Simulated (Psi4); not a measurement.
**CH3BFNO (SMILES NC1(F)BO1): PBE/6-31G(d) (spherical functions)**

Aim: the vertical ionisation energy of CH3BFNO at PBE/6-31G* (spherical functions), from 2 runs. 

The calculation is run with Psi4 1.11.

## Step 1: Starting point

CH3BFNO: 8 atoms, total charge 0, spin state singlet. As SMILES, `NC1(F)BO1`. Geometry: relaxed at PBE0-D4/def2-TZVP. This is one conformer, not always the lowest.

Bond lengths: N1–C2 1.387 Å, C2–F3 1.372 Å, C2–B4 1.510 Å, C2–O5 1.462 Å, B4–O5 1.335 Å, N1–H6 1.009 Å, N1–H7 1.013 Å, B4–H8 1.182 Å. Some angles: N1–C2–F3 113.8°, N1–C2–B4 127.1°, N1–C2–O5 115.3°, F3–C2–B4 118.6°, F3–C2–O5 108.3°, B4–C2–O5 53.3°, C2–B4–O5 61.5°, C2–O5–B4 65.2°, C2–N1–H6 112.2°, C2–N1–H7 112.6°.

## Step 2: Energy and forces at PBE/6-31G(d) (spherical functions)

File input.json:

```json
{
 "schema_name": "qcschema_input",
 "schema_version": 1,
 "molecule": {
  "schema_name": "qcschema_molecule",
  "schema_version": 2,
  "symbols": ["N", "C", "F", "B", "O", "H", "H", "H"],
  "geometry": [-0.81447196, 2.17016148, 0.34884344, 0.10223418, -0.11565124, -0.54726469, 0.23073556, -0.25076666, -3.13373283, 0.63797154, -2.47024999, 0.97339793, 2.54527212, -0.89384046, 0.48244708, -2.72026076, 2.21116854, 0.3994881, -0.14229638, 3.66909224, -0.63532592, 0.33485947, -4.42781728, 2.00670017],
  "molecular_charge": 0,
  "molecular_multiplicity": 1,
  "fix_symmetry": "c1",
  "fix_com": true,
  "fix_orientation": true
 },
 "driver": "gradient",
 "model": {
  "method": "pbe",
  "basis": "6-31G*"
 },
 "keywords": {
  "puream": true,
  "e_convergence": 1e-09,
  "d_convergence": 1e-08,
  "scf_type": "pk",
  "dft_radial_points": 99,
  "dft_spherical_points": 590
 }
}
```

The run is started by

```
$ psi4 --qcschema input.json -n 1 --memory 2200MB
```

stdout:

```text
[...]
  Running in c1 symmetry.
[...]
  Nuclear repulsion =  167.411286307521351
[...]
  Multiplicity = 1
[...]
  Nalpha       = 19
  Nbeta        = 19
[...]
    Number of basis functions: 76
[...]
   @RKS iter   1:  -293.93827957976822    1.17463e-02   1.07185e-02 DIIS/ADIIS
[...]
   @RKS iter  13:  -294.22857906264909   -9.09495e-13   1.77351e-09 DIIS
[...]
    Orbital Energies [Eh]
    ---------------------
    Doubly Occupied:
       1A    -24.254661     2A    -18.804911     3A    -13.999397
       4A    -10.021400     5A     -6.535506     6A     -1.101486
       7A     -0.981424     8A     -0.826359     9A     -0.568312
      10A     -0.493382    11A     -0.476001    12A     -0.451171
      13A     -0.428312    14A     -0.368874    15A     -0.347581
      16A     -0.325506    17A     -0.309773    18A     -0.232797
      19A     -0.224586
[...]
  @RKS Final Energy:  -294.22857906264909
   => Energetics <=
    Nuclear Repulsion Energy =            167.4112863075213511
    One-Electron Energy =                -735.8493340535328571
    Two-Electron Energy =                 310.5144633394768903
    DFT Exchange-Correlation Energy =     -36.3049946561144310
    Empirical Dispersion Energy =           0.0000000000000000
    VV10 Nonlocal Energy =                  0.0000000000000000
    Total Energy =                       -294.2285790626490893
[...]
 Multipole Moments:
 ------------------------------------------------------------------------------------
     Multipole            Electronic (a.u.)      Nuclear  (a.u.)        Total (a.u.)
 ------------------------------------------------------------------------------------
 L = 1.  Multiply by 2.5417464519 to convert [e a0] to [Debye]
 Dipole X            :        -18.6930293           18.0130584           -0.6799709
 Dipole Y            :          6.0622053           -5.8092072            0.2529981
 Dipole Z            :         18.6035494          -18.5478509            0.0556985
 Magnitude           :                                                    0.7276474
[...]
  -Total Gradient:
     Atom            X                  Y                   Z
    ------   -----------------  -----------------  -----------------
       1       -0.003186030252    -0.001539090821    -0.012948779958
       2        0.013348687627    -0.000520319336     0.001664748652
       3       -0.001074547049     0.001582988583     0.015719405922
       4        0.011503906419     0.008807570938    -0.003792242139
       5       -0.028068869533    -0.004495120708    -0.004354027978
       6        0.010347434012    -0.000974185933     0.000247638753
       7       -0.002814794971    -0.008142235054     0.006216013840
       8       -0.000066818623     0.005284893524    -0.002760530780
[...]
```

The result, in JSON:

```text
{
 "driver": "gradient",
 "model": {
  "method": "pbe",
  "basis": "6-31G*"
 },
 "success": true,
 "return_result": [-0.0031860302516225833, -0.001539090820849548, -0.01294877995773916, 0.013348687627108072, -0.0005203193359344868, 0.0016647486519320402, -0.0010745470488745263, 0.0015829885833519176, 0.015719405922038576, 0.011503906418870946, 0.008807570937900355, -0.003792242139108698, -0.028068869532845653, -0.004495120707518979, -0.004354027978100514, 0.010347434011555745, -0.0009741859327671307, 0.00024763875323205453, -0.0028147949707070935, -0.008142235054270086, 0.006216013839810269, -6.681862273187969e-05, 0.005284893524105716, -0.002760530779846282],
 "properties": {
  "calcinfo_nbasis": 76,
  "calcinfo_nmo": 76,
  "calcinfo_nalpha": 19,
  "calcinfo_nbeta": 19,
  "calcinfo_natom": 8,
  "nuclear_repulsion_energy": 167.41128630752135,
  "return_energy": -294.2285790626491,
  "return_gradient": [-0.0031860302516225833, -0.001539090820849548, -0.01294877995773916, 0.013348687627108072, -0.0005203193359344868, 0.0016647486519320402, -0.0010745470488745263, 0.0015829885833519176, 0.015719405922038576, 0.011503906418870946, 0.008807570937900355, -0.003792242139108698, -0.028068869532845653, -0.004495120707518979, -0.004354027978100514, 0.010347434011555745, -0.0009741859327671307, 0.00024763875323205453, -0.0028147949707070935, -0.008142235054270086, 0.006216013839810269, -6.681862273187969e-05, 0.005284893524105716, -0.002760530779846282],
  "scf_one_electron_energy": -735.8493340535329,
  "scf_two_electron_energy": 310.5144633394769,
  "scf_xc_energy": -36.30499465611443,
  "scf_dipole_moment": [-0.6799709172640576, 0.25299810112865906, 0.05569847425129382],
  "scf_total_energy": -294.2285790626491,
  "scf_total_gradient": [-0.0031860302516225833, -0.001539090820849548, -0.01294877995773916, 0.013348687627108072, -0.0005203193359344868, 0.0016647486519320402, -0.0010745470488745263, 0.0015829885833519176, 0.015719405922038576, 0.011503906418870946, 0.008807570937900355, -0.003792242139108698, -0.028068869532845653, -0.004495120707518979, -0.004354027978100514, 0.010347434011555745, -0.0009741859327671307, 0.00024763875323205453, -0.0028147949707070935, -0.008142235054270086, 0.006216013839810269, -6.681862273187969e-05, 0.005284893524105716, -0.002760530779846282],
  "scf_iterations": 13
 }
}
```

Run time: 14 s. Hardware: 1 thread of Intel Xeon 6975P-C (Granite Rapids), shared host; peak memory 1.1 GiB.

## Step 3: The doublet cation

File ch3bfno.py:

```python
import psi4

psi4.set_memory('2200 MB')
psi4.set_num_threads(1)
psi4.set_output_file('psi4.out', False)

molecule = psi4.geometry("""
1 2
N     -0.431000     1.148400     0.184600
C      0.054100    -0.061200    -0.289600
F      0.122100    -0.132700    -1.658300
B      0.337600    -1.307200     0.515100
O      1.346900    -0.473000     0.255300
H     -1.439500     1.170100     0.211400
H     -0.075300     1.941600    -0.336200
H      0.177200    -2.343100     1.061900
symmetry c1
no_reorient
no_com
""")

psi4.set_options({
    'reference': 'uks',
    'puream': True,
    'e_convergence': 1e-09,
    'd_convergence': 1e-08,
    'scf_type': 'pk',
    'dft_radial_points': 99,
    'dft_spherical_points': 590,
    'maxiter': 100,
})

E = psi4.gradient('pbe/6-31G*', molecule=molecule)
print('gradient / Eh bohr^-1')
print(E.np.round(6))
for k, v in sorted(psi4.core.scalar_variables().items()):
    print(f'{k:45s} {v:18.10f}')
```

The run is started by

```
$ python ch3bfno.py
```

psi4.out (excerpt; [...] marks lines left out):

```text
[...]
  Running in c1 symmetry.
[...]
  Nuclear repulsion =  167.411286225685387
[...]
  Multiplicity = 2
[...]
  Nalpha       = 19
  Nbeta        = 18
[...]
    Number of basis functions: 76
[...]
   @UKS iter   1:  -293.59936671975851    3.50659e-01   1.01039e-02 DIIS/ADIIS
[...]
   @UKS iter  19:  -293.86883100579490   -5.11591e-13   2.15253e-09 DIIS
[...]
   @S^2 Observed:                7.516824819E-01
[...]
  @UKS Final Energy:  -293.86883100579490
   => Energetics <=
    Nuclear Repulsion Energy =            167.4112862256853873
    One-Electron Energy =                -725.2166863988580872
    Two-Electron Energy =                 299.8426645426098389
    DFT Exchange-Correlation Energy =     -35.9060953752319847
    Empirical Dispersion Energy =           0.0000000000000000
    VV10 Nonlocal Energy =                  0.0000000000000000
    Total Energy =                       -293.8688310057949025
[...]
 Multipole Moments:
 ------------------------------------------------------------------------------------
     Multipole            Electronic (a.u.)      Nuclear  (a.u.)        Total (a.u.)
 ------------------------------------------------------------------------------------
 L = 1.  Multiply by 2.5417464519 to convert [e a0] to [Debye]
 Dipole X            :        -18.5244383           18.0130584           -0.5113799
 Dipole Y            :          5.9740765           -5.8092071            0.1648694
 Dipole Z            :         18.6412454          -18.5478509            0.0933945
 Magnitude           :                                                    0.5453567
[...]
  -Total Gradient:
     Atom            X                  Y                   Z
    ------   -----------------  -----------------  -----------------
       1        0.000650945162     0.001276217286     0.008637812344
       2       -0.015053729283    -0.029446995040     0.051981757223
       3        0.004056420999    -0.005500907467    -0.018670076303
       4       -0.024094313784     0.046292058649    -0.025672371882
       5        0.009163728728     0.001854245783    -0.009800258105
       6        0.020182682914    -0.005254215456    -0.019726805283
       7       -0.003564663385    -0.013766141338     0.013364951810
       8        0.008648336767     0.004550039333    -0.000122681226
[...]
```

On the terminal:

```text
gradient / Eh bohr^-1
[[ 0.000651  0.001276  0.008638]
 [-0.015054 -0.029447  0.051982]
 [ 0.004056 -0.005501 -0.01867 ]
 [-0.024094  0.046292 -0.025672]
 [ 0.009164  0.001854 -0.0098  ]
 [ 0.020183 -0.005254 -0.019727]
 [-0.003565 -0.013766  0.013365]
 [ 0.008648  0.00455  -0.000123]]
CURRENT ENERGY                                   -293.8688310058
CURRENT REFERENCE ENERGY                         -293.8688310058
DD SOLVATION ENERGY                                 0.0000000000
DFT FUNCTIONAL TOTAL ENERGY                      -293.8688310058
DFT TOTAL ENERGY                                 -293.8688310058
DFT VV10 ENERGY                                     0.0000000000
DFT XC ENERGY                                     -35.9060953752
GRID ELECTRONS ALPHA                               19.0000002238
GRID ELECTRONS BETA                                18.0000002278
GRID ELECTRONS TOTAL                               37.0000004516
NUCLEAR REPULSION ENERGY                          167.4112862257
ONE-ELECTRON ENERGY                              -725.2166863989
PCM POLARIZATION ENERGY                             0.0000000000
PE ENERGY                                           0.0000000000
SCF ITERATION ENERGY                             -293.8688310058
SCF ITERATIONS                                     19.0000000000
SCF TOTAL ENERGY                                 -293.8688310058
TWO-ELECTRON ENERGY                               299.8426645426
XC GRID RADIAL POINTS                              99.0000000000
XC GRID SPHERICAL POINTS                          590.0000000000
XC GRID TOTAL POINTS                           441495.0000000000
```

Run time: 24 s. Hardware: 1 thread of Intel Xeon 6975P-C (Granite Rapids), shared host; peak memory 1.1 GiB.

## Step 4: Summary of results

Level: PBE/6-31G* (spherical functions).

```
                                          quantity          value
                     singlet CH3BFNO: total energy  -294.22858 Eh
                    singlet CH3BFNO: dipole moment         1.85 D
                      singlet CH3BFNO: HOMO energy       -6.11 eV
                      singlet CH3BFNO: LUMO energy       -1.24 eV
                    singlet CH3BFNO: HOMO–LUMO gap        4.87 eV
         singlet CH3BFNO: largest force on an atom     1.479 eV/Å
                      doublet cation: total energy  -293.86883 Eh
doublet cation: HOMO energy (highest over α and β)      -13.72 eV
 doublet cation: LUMO energy (lowest over α and β)      -13.45 eV
                              doublet cation: ⟨S²⟩          0.752
          doublet cation: largest force on an atom     3.168 eV/Å
vertical ionisation energy (to the doublet cation)       9.789 eV
```

The vertical ionisation energy comes to 9.79 eV (945 kJ/mol). The largest force (singlet CH3BFNO) is 1.48 eV/Å: the shape isn't a stationary point for this species at this level. −ε(HOMO) before ionisation, 6.11 eV, is 3.68 eV below this ionisation energy.
